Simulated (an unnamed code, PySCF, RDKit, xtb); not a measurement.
# C2H7ClGe: a search for the lowest isomer

Only the formula C2H7ClGe is given. Aim: find the structure of lowest free energy at 298.15 K, then its properties.

The funnel: GFN2-xTB relaxations, single points with a density functional, relaxations at PBE0-D3(BJ)/def2-SVP, harmonic vibrations, and a last energy at a higher level. All values are calculated.

7 further runs of the same task are left out: 7 set aside as unsound or not needed.

## 1. Drawing up candidates

A program enumerates the bonding patterns with one Lewis structure each (two rings at most, one unusual centre or charged pair), with their diastereomers. O–O, O–halogen and N–halogen bonds and N–N–N chains are not drawn. That gives 5 candidates.

```
label                 SMILES     spin
 c023       C[CH2][GeH2][Cl]  singlet
 c046         ClC[CH2][GeH3]  singlet
 c556  [CH3][GeH]([CH3])[Cl]  singlet
 c910     [CH3][GeH2][CH2]Cl  singlet
 c971       C[C@H](Cl)[GeH3]  singlet
```

Candidates are built by distance geometry, with a force field where one applies, in up to four conformers (letters a to d). 5 starts with atoms placed at random are added, to find patterns that the rules miss.

## 2. First filter: tight binding

All 12 starts are relaxed the same way. One of them, c989 (atoms placed at random), in full:

File start.xyz:

```xyz
11
c989
C      1.772310    -0.703400    -1.220650
C      1.201160    -1.507490    -0.348560
Cl     0.082570     0.371030    -0.861960
Ge     0.146280     1.054880     0.950810
H     -1.120550     0.841770    -0.357310
H      1.032770    -0.605450     0.686670
H      2.137830     0.286370    -0.650090
H     -1.809690     1.337570     0.649250
H      1.244960     0.942680     1.644380
H      0.917960    -0.358210    -2.057740
H      0.692420     0.359720     2.433350
```

The run is started by

```sh
xtb start.xyz --gfn 2 --opt
```

The program printed (excerpt; [...] marks lines left out):

```text
* xtb version 6.7.1
[...]
          :  # basis functions                  35          :
[...]
          :  # electrons                        26          :
[...]
          :  Hamiltonian                  GFN2-xTB          :
[...]
          :  net charge                          0          :
          :  unpaired electrons                  0          :
[...]
   *** convergence criteria satisfied after 25 iterations ***
[...]
   *** GEOMETRY OPTIMIZATION CONVERGED AFTER 85 ITERATIONS ***
[...]
   *** convergence criteria satisfied after 3 iterations ***
[...]
         ::                     SUMMARY                     ::
         :::::::::::::::::::::::::::::::::::::::::::::::::::::
         :: total energy             -14.313911966757 Eh    ::
         :: gradient norm              0.000418134271 Eh/a0 ::
         :: HOMO-LUMO gap              3.291430931103 eV    ::
         ::.................................................::
         :: SCC energy               -14.468255517162 Eh    ::
         :: -> isotropic ES           -0.005506923800 Eh    ::
         :: -> anisotropic ES          0.006960540804 Eh    ::
         :: -> anisotropic XC          0.014766854362 Eh    ::
         :: -> dispersion             -0.007475444283 Eh    ::
         :: repulsion energy           0.154343550405 Eh    ::
         :: add. restraining           0.000000000000 Eh    ::
         :: total charge               0.000000000000 e     ::
         :::::::::::::::::::::::::::::::::::::::::::::::::::::
[...]
        13        2.0000           -0.3751217             -10.2076 (HOMO)
        14                         -0.2541639              -6.9162 (LUMO)
[...]
          | TOTAL ENERGY              -14.313911966757 Eh   |
          | GRADIENT NORM               0.000418134271 Eh/α |
          | HOMO-LUMO GAP               3.291430931103 eV   |
           -------------------------------------------------
[...]
```

## 3. What the search left

12 of the 12 relaxations converged. 12 distinct structures remain:

```
label   start                   SMILES after     spin  energy (kcal/mol)        note
c023a   drawn               C[CH2][GeH2][Cl]  singlet                0.0            
c556a   drawn          [CH3][GeH]([CH3])[Cl]  singlet                0.4            
 c989  random  [CH2][CH2].[Cl][GeH].[H][H] ‡  singlet               32.7  fell apart
c046b   drawn                 ClC[CH2][GeH3]  singlet               32.7            
c971a   drawn               C[C@H](Cl)[GeH3]  singlet               33.2            
 c906  random  [CH2][CH2].[Cl][GeH].[H][H] ‡  singlet               34.2  fell apart
 c563  random          [CH3][Cl][GeH][CH3] ‡  singlet               34.5            
c046a   drawn                 ClC[CH2][GeH3]  singlet               34.7            
c910a   drawn             [CH3][GeH2][CH2]Cl  singlet               37.9            
c910b   drawn             [CH3][GeH2][CH2]Cl  singlet               38.2            
 c170  random          C#[C][GeH3].Cl.[H][H]  singlet              106.8  fell apart
 c681  random     Cl.[CH2]=[Ge]=[CH2].[H][H]  singlet              132.9  fell apart
```

‡ marks the bonded skeleton alone, with all bonds drawn single: no Lewis structure was assigned that passes a check against the bond lengths.

## 4. Second filter: single points

A choice of the minima (the low ones first, few conformers of a pattern, up to a cap) and the lowest that fell apart get a single point at r2SCAN-D4/def2-SVP on the tight-binding geometry, and one at HF/STO-3G for comparison. The lowest singlets are also tried as triplets at the same geometry (label ending in t). The first, c023a:

File input.yaml:

```yaml
crystal:
  periodic: [false, false, false]
  atoms:
    - symbol: C
      position_ang: [1.532068, 1.612706, -0.268756]
    - symbol: C
      position_ang: [1.787882, 0.126212, -0.054680]
    - symbol: Cl
      position_ang: [-0.597586, -0.782962, -2.207065]
    - symbol: Ge
      position_ang: [0.132338, -0.962242, -0.242607]
    - symbol: H
      position_ang: [2.452134, 2.183886, -0.155910]
    - symbol: H
      position_ang: [1.137844, 1.792087, -1.267721]
    - symbol: H
      position_ang: [0.806542, 1.984470, 0.453702]
    - symbol: H
      position_ang: [2.210079, -0.040150, 0.936695]
    - symbol: H
      position_ang: [2.520526, -0.232894, -0.780071]
    - symbol: H
      position_ang: [0.358177, -2.438976, 0.015447]
    - symbol: H
      position_ang: [-0.976583, -0.500750, 0.680355]
basis:
  gaussian: {orbitals: def2-SVP}
hamiltonian: {xc: r2scan, dispersion: d4}
scf: {lower_state_search: off}
```

The run is started by

```sh
dft run input.yaml --threads 2 --pin off --max-ram 4350MiB --events-out events.jsonl --progress --plain --runs-dir runs
```

The program printed (excerpt; [...] marks lines left out):

```text
Warning: RAYON_NUM_THREADS=2 ignored (pool sized by the plan → 2); use --threads N
Functional definition: r2SCAN
  name "r2SCAN"
[...]
1268 factors; their error is unknown
[...]
mean field -71215.36412485 eV, -2617.1163600808 hartree, gradient 2.8e-6 eV, S^2 0.000000; 0 other end points of the search recorded, 0 dependent functions left out
reference -71215.36413483 eV, -2617.1163604475 hartree; 34, 34 occupied and 79, 79 virtual orbitals, 1268 factors
Total energy: -71215.42061145 eV, -2617.1184359250 hartree
Checks for a lower state left out: stability, starts, cluster_reference, orbital_swaps, neighbouring_geometries, increment
```

Run time: 2.4 s. Hardware: 2 threads of Arm Neoverse V2, shared host.

Relative energies in kcal/mol, each column from its lowest structure that stays in one piece:

```
 label                         SMILES     spin  GFN2-xTB  HF/STO-3G  r2SCAN-D4/def2-SVP
 c556a          [CH3][GeH]([CH3])[Cl]  singlet       0.4        0.0                 0.0
 c023a               C[CH2][GeH2][Cl]  singlet       0.0       11.1                10.0
 c910a             [CH3][GeH2][CH2]Cl  singlet      37.9       41.9                38.7
 c910b             [CH3][GeH2][CH2]Cl  singlet      38.2       41.6                39.5
 c046a                 ClC[CH2][GeH3]  singlet      34.7       46.5                42.7
 c971a               C[C@H](Cl)[GeH3]  singlet      33.2       48.8                43.5
 c046b                 ClC[CH2][GeH3]  singlet      32.7       50.4                44.7
  c563          [CH3][Cl][GeH][CH3] ‡  singlet      34.5      113.5                65.6
  c989  [CH2][CH2].[Cl][GeH].[H][H] ‡  singlet      32.7      141.1                68.5
c556at          [CH3][GeH]([CH3])[Cl]  triplet         –          –               165.7
c023at               C[CH2][GeH2][Cl]  triplet         –          –               166.8
c910at             [CH3][GeH2][CH2]Cl  triplet         –          –               182.8
```

‡ marks the bonded skeleton alone, with all bonds drawn single: no Lewis structure was assigned that passes a check against the bond lengths.

## 5. Third filter: density-functional geometries

3 candidates are relaxed at PBE0-D3(BJ)/def2-SVP (chosen among the lowest in one piece). The first, c556a:

File input.yaml:

```yaml
crystal:
  periodic: [false, false, false]
  atoms:
    - {symbol: C, position_ang: [0.660112, 1.864459, -0.556500]}
    - {symbol: C, position_ang: [2.080826, -1.044944, 0.133839]}
    - {symbol: Cl, position_ang: [-0.579653, -0.927043, -1.831498]}
    - {symbol: Ge, position_ang: [0.387872, -0.057656, -0.160145]}
    - {symbol: H, position_ang: [1.282709, 1.974861, -1.440913]}
    - {symbol: H, position_ang: [-0.289089, 2.357639, -0.745995]}
    - {symbol: H, position_ang: [1.148704, 2.366856, 0.272386]}
    - {symbol: H, position_ang: [-0.560151, -0.241988, 1.018558]}
    - {symbol: H, position_ang: [2.722036, -0.947872, -0.738692]}
    - {symbol: H, position_ang: [1.888790, -2.101489, 0.297525]}
    - {symbol: H, position_ang: [2.613866, -0.656711, 0.996113]}
basis:
  gaussian:
    orbitals: def2-SVP
hamiltonian:
  xc: {name: PBE0}
  dispersion: d3bj
scf:
  lower_state_search: off
relax:
  f_tol: 0.003
```

The run is started by

```sh
dft run input.yaml --threads 2 --pin off --max-ram 4350MiB --events-out events.jsonl --progress --plain --runs-dir runs
```

The program printed (excerpt; [...] marks lines left out):

```text
Warning: RAYON_NUM_THREADS=2 ignored (pool sized by the plan → 2); use --threads N
[...]
Functional definition: PBE0
  name "PBE0"
[...]
1209 factors; integrals over basis functions are off by at most 3.5e-4 eV
[...]
mean field -71204.21665105 eV, -2616.7066979747 hartree, gradient 6.8e-6 eV, S^2 0.000000; 0 other end points of the search recorded, 0 dependent functions left out
[...]
Atom 7 at    -0.567460    -0.238729     1.049071 Å, force     0.000148     0.000122     0.000603 eV/Å
Atom 8 at     2.702511    -0.899579    -0.765717 Å, force    -0.000205     0.000306     0.000318 eV/Å
Atom 9 at     1.867110    -2.080827     0.282089 Å, force    -0.000003     0.000004     0.000138 eV/Å
Atom 10 at     2.601270    -0.615149     0.998136 Å, force     0.000280     0.000027     0.000255 eV/Å
Dipole moment:     0.356325     0.253558     0.336243 e Å
Checks for a lower state left out: stability, starts, cluster_reference, orbital_swaps, neighbouring_geometries, increment
```

Run time: 14 s. Hardware: 2 threads of Arm Neoverse V2, shared host.

Energy change by step (eV): 0.0000, -0.0780, -0.0833, -0.0839, -0.0839, -0.0839.

After the run. Bond lengths: C1–Ge4 1.942 Å, C2–Ge4 1.942 Å, Cl3–Ge4 2.181 Å, C1–H5 1.099 Å, C1–H6 1.099 Å, C1–H7 1.101 Å, Ge4–H8 1.541 Å, C2–H9 1.099 Å, C2–H10 1.099 Å, C2–H11 1.101 Å. Some angles: C1–Ge4–C2 112.7°, C1–Ge4–Cl3 106.9°, C2–Ge4–Cl3 106.9°, C1–Ge4–H8 112.0°, C2–Ge4–H8 112.0°, Cl3–Ge4–H8 105.9°, Ge4–C1–H5 109.9°, Ge4–C1–H6 110.4°, Ge4–C1–H7 110.1°, Ge4–C2–H9 109.9°.

## 6. The relaxed candidates

```
label     spin  r2SCAN-D4/def2-SVP (kcal/mol)  PBE0-D3(BJ)/def2-SVP, relaxed (kcal/mol)  time
c556a  singlet                            0.0                                       0.0  14 s
c023a  singlet                           10.0                                       9.1  27 s
c910a  singlet                           38.7                                      38.7  22 s
```

c556a: Bond lengths: C1–Ge4 1.942 Å, C2–Ge4 1.942 Å, Cl3–Ge4 2.181 Å, C1–H5 1.099 Å, C1–H6 1.099 Å, C1–H7 1.101 Å, Ge4–H8 1.541 Å, C2–H9 1.099 Å, C2–H10 1.099 Å, C2–H11 1.101 Å. Some angles: C1–Ge4–C2 112.7°, C1–Ge4–Cl3 106.9°, C2–Ge4–Cl3 106.9°, C1–Ge4–H8 112.0°, C2–Ge4–H8 112.0°, Cl3–Ge4–H8 105.9°, Ge4–C1–H5 109.9°, Ge4–C1–H6 110.4°, Ge4–C1–H7 110.1°, Ge4–C2–H9 109.9°.

c023a: Bond lengths: C1–C2 1.523 Å, C2–Ge4 1.949 Å, Cl3–Ge4 2.177 Å, C1–H5 1.101 Å, C1–H6 1.101 Å, C1–H7 1.101 Å, C2–H8 1.104 Å, C2–H9 1.102 Å, Ge4–H10 1.538 Å, Ge4–H11 1.539 Å. Some angles: C1–C2–Ge4 113.3°, C2–Ge4–Cl3 106.8°, C1–C2–H8 111.5°, C1–C2–H9 111.2°, Ge4–C2–H8 107.0°, Ge4–C2–H9 106.9°, C2–C1–H5 111.4°, C2–C1–H6 111.0°, C2–C1–H7 111.7°, C2–Ge4–H10 113.0°.

c910a: Bond lengths: C2–Cl3 1.791 Å, C1–Ge4 1.946 Å, C2–Ge4 1.970 Å, C1–H5 1.099 Å, C1–H6 1.099 Å, C1–H7 1.100 Å, Ge4–H8 1.540 Å, Ge4–H9 1.545 Å, C2–H10 1.099 Å, C2–H11 1.099 Å. Some angles: Cl3–C2–Ge4 109.9°, C1–Ge4–C2 108.5°, Cl3–C2–H10 107.8°, Cl3–C2–H11 107.7°, Ge4–C2–H10 111.8°, Ge4–C2–H11 111.2°, C1–Ge4–H8 111.3°, C1–Ge4–H9 111.5°, C2–Ge4–H8 108.0°, C2–Ge4–H9 108.1°.

## 7. Vibrations and thermal terms

The lowest few in one piece go on as finalists. Harmonic vibrations at PBE0-D3(BJ)/def2-SVP test each finalist and give the zero-point energy and the thermal terms. The first, c556a:

File input.yaml:

```yaml
crystal:
  periodic: [false, false, false]
  atoms:
    - {symbol: C, position_ang: [0.676943, 1.830024, -0.549691]}
    - {symbol: C, position_ang: [2.064751, -1.011704, 0.122717]}
    - {symbol: Cl, position_ang: [-0.587592, -0.937450, -1.862806]}
    - {symbol: Ge, position_ang: [0.399837, -0.046334, -0.134394]}
    - {symbol: H, position_ang: [1.320427, 1.925187, -1.435973]}
    - {symbol: H, position_ang: [-0.283247, 2.322612, -0.756762]}
    - {symbol: H, position_ang: [1.161472, 2.338062, 0.298007]}
    - {symbol: H, position_ang: [-0.567460, -0.238729, 1.049071]}
    - {symbol: H, position_ang: [2.702511, -0.899579, -0.765717]}
    - {symbol: H, position_ang: [1.867110, -2.080827, 0.282089]}
    - {symbol: H, position_ang: [2.601270, -0.615149, 0.998136]}
basis:
  gaussian: {orbitals: def2-SVP}
hamiltonian: {xc: {name: PBE0}, dispersion: d3bj}
phonons: {}
scf: {lower_state_search: "off"}
total_charge: 0
```

The run is started by

```sh
dft run input.yaml --threads 2 --pin off --max-ram 4350MiB --events-out events.jsonl --progress --plain --runs-dir runs
```

The program printed (excerpt; [...] marks lines left out):

```text
Warning: RAYON_NUM_THREADS=2 ignored (pool sized by the plan → 2); use --threads N
[... 2 set-up lines as earlier in the session ...]
[...]
1213 factors; integrals over basis functions are off by at most 3.7e-4 eV
[...]
mean field -71204.29929536 eV, -2616.7097350971 hartree, gradient 5.1e-6 eV, S^2 0.000000; 0 other end points of the search recorded, 0 dependent functions left out
[...]
Atom 10 at     2.601270    -0.615149     0.998136 Å, force     0.000281     0.000035     0.000250 eV/Å
Dipole moment:     0.356325     0.253558     0.336243 e Å
Vibrations: 121.77 129.21 158.75 166.88 184.11 411.69 602.28 610.35 633.73 685.51 755.40 843.81 852.75 856.89 1253.00 1258.66 1422.54 1427.37 1429.36 1437.99 2153.89 3068.07 3068.65 3178.03 3178.81 3191.17 3191.22 cm⁻¹, zero-point energy 2.248569 eV
Checks for a lower state left out: stability, starts, cluster_reference, orbital_swaps, neighbouring_geometries, increment
```

It took 2.3 min on 2 threads of Arm Neoverse V2, shared host.

## 8. Zero-point energy and free-energy terms

At 298.15 K and 1 atm, ideal gas, rigid rotor and harmonic oscillator:

```
label                 SMILES     spin  point group  lowest mode (cm⁻¹)  zero-point (kcal/mol)  G − E (kcal/mol)
c556a  [CH3][GeH]([CH3])[Cl]  singlet           Cs                 122                   51.9              31.8
c023a       C[CH2][GeH2][Cl]  singlet           C1                  71                   52.0              31.8
c910a     [CH3][GeH2][CH2]Cl  singlet           C1                  81                   50.7              30.3
```

Chiral structures get −RT ln 2 for their mirror image.

## 9. Last filter: a higher level

Single points at CCSD(T)/def2-SVP + MP2/def2-TZVPP - MP2/def2-SVP on the refined geometries decide the order.

c556a, CCSD(T)/def2-SVP:

Edit input.yaml of step 7 so:

```diff
@@ -16,5 +16,2 @@
   gaussian: {orbitals: def2-SVP}
-hamiltonian: {xc: {name: PBE0}, dispersion: d3bj}
-phonons: {}
-scf: {lower_state_search: "off"}
-total_charge: 0
+correlation: {method: ccsd_t, frozen_orbitals: {Cl: 5, C: 1, H: 0, Ge: 9}}
```

The run is started by

```sh
dft run input.yaml --threads 2 --pin off --max-ram 4350MiB --events-out events.jsonl --progress --plain --runs-dir runs
```

The program printed (excerpt; [...] marks lines left out):

```text
Warning: RAYON_NUM_THREADS=2 ignored (pool sized by the plan → 2); use --threads N
Functional definition: HF
  name "HF"
[...]
1131 factors; integrals over basis functions are off by at most 1.5e-3 eV
[...]
mean field -71138.02733777 eV, -2614.2742855761 hartree, gradient 9.2e-6 eV, S^2 0.000000; 0 other end points of the search recorded, 0 dependent functions left out
16 core orbitals not correlated: weight in the atoms' cores, before any rotation towards them, 1.000 or more for the frozen orbitals, at most 0.000 for the correlated occupied ones
reference -71138.02733777 eV, -2614.2742855761 hartree; 18, 18 occupied and 79, 79 virtual orbitals, 1131 factors
second order -17.84911221 eV of doubles, -0.00000000 eV of singles
cycle   1  -18.51871467 eV  change   -6.7e-1 eV  update   8.7e-2
[...]
cycle   8  -19.07966543 eV  change   -1.5e-5 eV  update   1.6e-5
perturbative correction -0.51041722 eV, -0.0187574870 hartree
Total energy: -71157.61742042 eV, -2614.9942078351 hartree
```

It took 10 s on 2 threads of Arm Neoverse V2, shared host.

## 10. c556a at MP2/def2-TZVPP

Edit input.yaml of step 9 so:

```diff
@@ -15,3 +15,3 @@
 basis:
-  gaussian: {orbitals: def2-SVP}
-correlation: {method: ccsd_t, frozen_orbitals: {Cl: 5, C: 1, H: 0, Ge: 9}}
+  gaussian: {orbitals: def2-TZVPP}
+correlation: {method: mp2, frozen_orbitals: {Cl: 5, C: 1, H: 0, Ge: 9}}
```

The run is started by

```sh
dft run input.yaml --threads 2 --pin off --max-ram 4350MiB --events-out events.jsonl --progress --plain --runs-dir runs
```

The program printed (excerpt; [...] marks lines left out):

```text
Warning: RAYON_NUM_THREADS=2 ignored (pool sized by the plan → 2); use --threads N
[... 2 set-up lines as earlier in the session ...]
[...]
1466 factors; integrals over basis functions are off by at most 1.1e-3 eV
[...]
mean field -71151.96423284 eV, -2614.7864570235 hartree, gradient 3.2e-6 eV, S^2 0.000000; 0 other end points of the search recorded, 0 dependent functions left out
16 core orbitals not correlated: weight in the atoms' cores, before any rotation towards them, 1.000 or more for the frozen orbitals, at most 0.000 for the correlated occupied ones
reference -71151.96423284 eV, -2614.7864570235 hartree; 18, 18 occupied and 216, 216 virtual orbitals, 1466 factors
second order -21.99817344 eV of doubles, -0.00000000 eV of singles
Total energy: -71173.96240629 eV, -2615.5948749866 hartree
```

Run time: 5.1 s. Hardware: 2 threads of Arm Neoverse V2, shared host.

## 11. c023a at CCSD(T)/def2-SVP

File input.yaml:

```yaml
crystal:
  periodic: [false, false, false]
  atoms:
    - symbol: C
      position_ang: [1.523173, 1.601098, -0.294473]
    - symbol: C
      position_ang: [1.764164, 0.122098, -0.024895]
    - symbol: Cl
      position_ang: [-0.591957, -0.655882, -2.223748]
    - symbol: Ge
      position_ang: [0.157693, -0.966879, -0.204222]
    - symbol: H
      position_ang: [2.457171, 2.179568, -0.221157]
    - symbol: H
      position_ang: [1.110313, 1.756303, -1.302861]
    - symbol: H
      position_ang: [0.809434, 2.034578, 0.423752]
    - symbol: H
      position_ang: [2.155518, -0.045476, 0.993382]
    - symbol: H
      position_ang: [2.511279, -0.293185, -0.720569]
    - symbol: H
      position_ang: [0.433371, -2.473289, -0.061746]
    - symbol: H
      position_ang: [-0.966738, -0.517549, 0.745925]
basis:
  gaussian:
    orbitals: def2-SVP
correlation:
  method: ccsd_t
  frozen_orbitals: {Cl: 5, C: 1, H: 0, Ge: 9}
```

The run is started by

```sh
dft run input.yaml --threads 2 --pin off --max-ram 4350MiB --events-out events.jsonl --progress --plain --runs-dir runs
```

The program printed (excerpt; [...] marks lines left out):

```text
Warning: RAYON_NUM_THREADS=2 ignored (pool sized by the plan → 2); use --threads N
[... 2 set-up lines as earlier in the session ...]
[...]
1131 factors; integrals over basis functions are off by at most 1.3e-3 eV
[...]
mean field -71137.63305341 eV, -2614.2597958933 hartree, gradient 6.2e-6 eV, S^2 0.000000; 0 other end points of the search recorded, 0 dependent functions left out
16 core orbitals not correlated: weight in the atoms' cores, before any rotation towards them, 1.000 or more for the frozen orbitals, at most 0.000 for the correlated occupied ones
reference -71137.63305341 eV, -2614.2597958933 hartree; 18, 18 occupied and 79, 79 virtual orbitals, 1131 factors
second order -17.85903325 eV of doubles, -0.00000000 eV of singles
cycle   1  -18.54276751 eV  change   -6.8e-1 eV  update   8.9e-2
[...]
cycle   8  -19.12569150 eV  change   -9.1e-6 eV  update   1.8e-5
perturbative correction -0.51506148 eV, -0.0189281602 hartree
Total energy: -71157.27380639 eV, -2614.9815802522 hartree
```

Wall time 10 s (2 threads of Arm Neoverse V2, shared host).

(Part 1 of 2 ends here.)
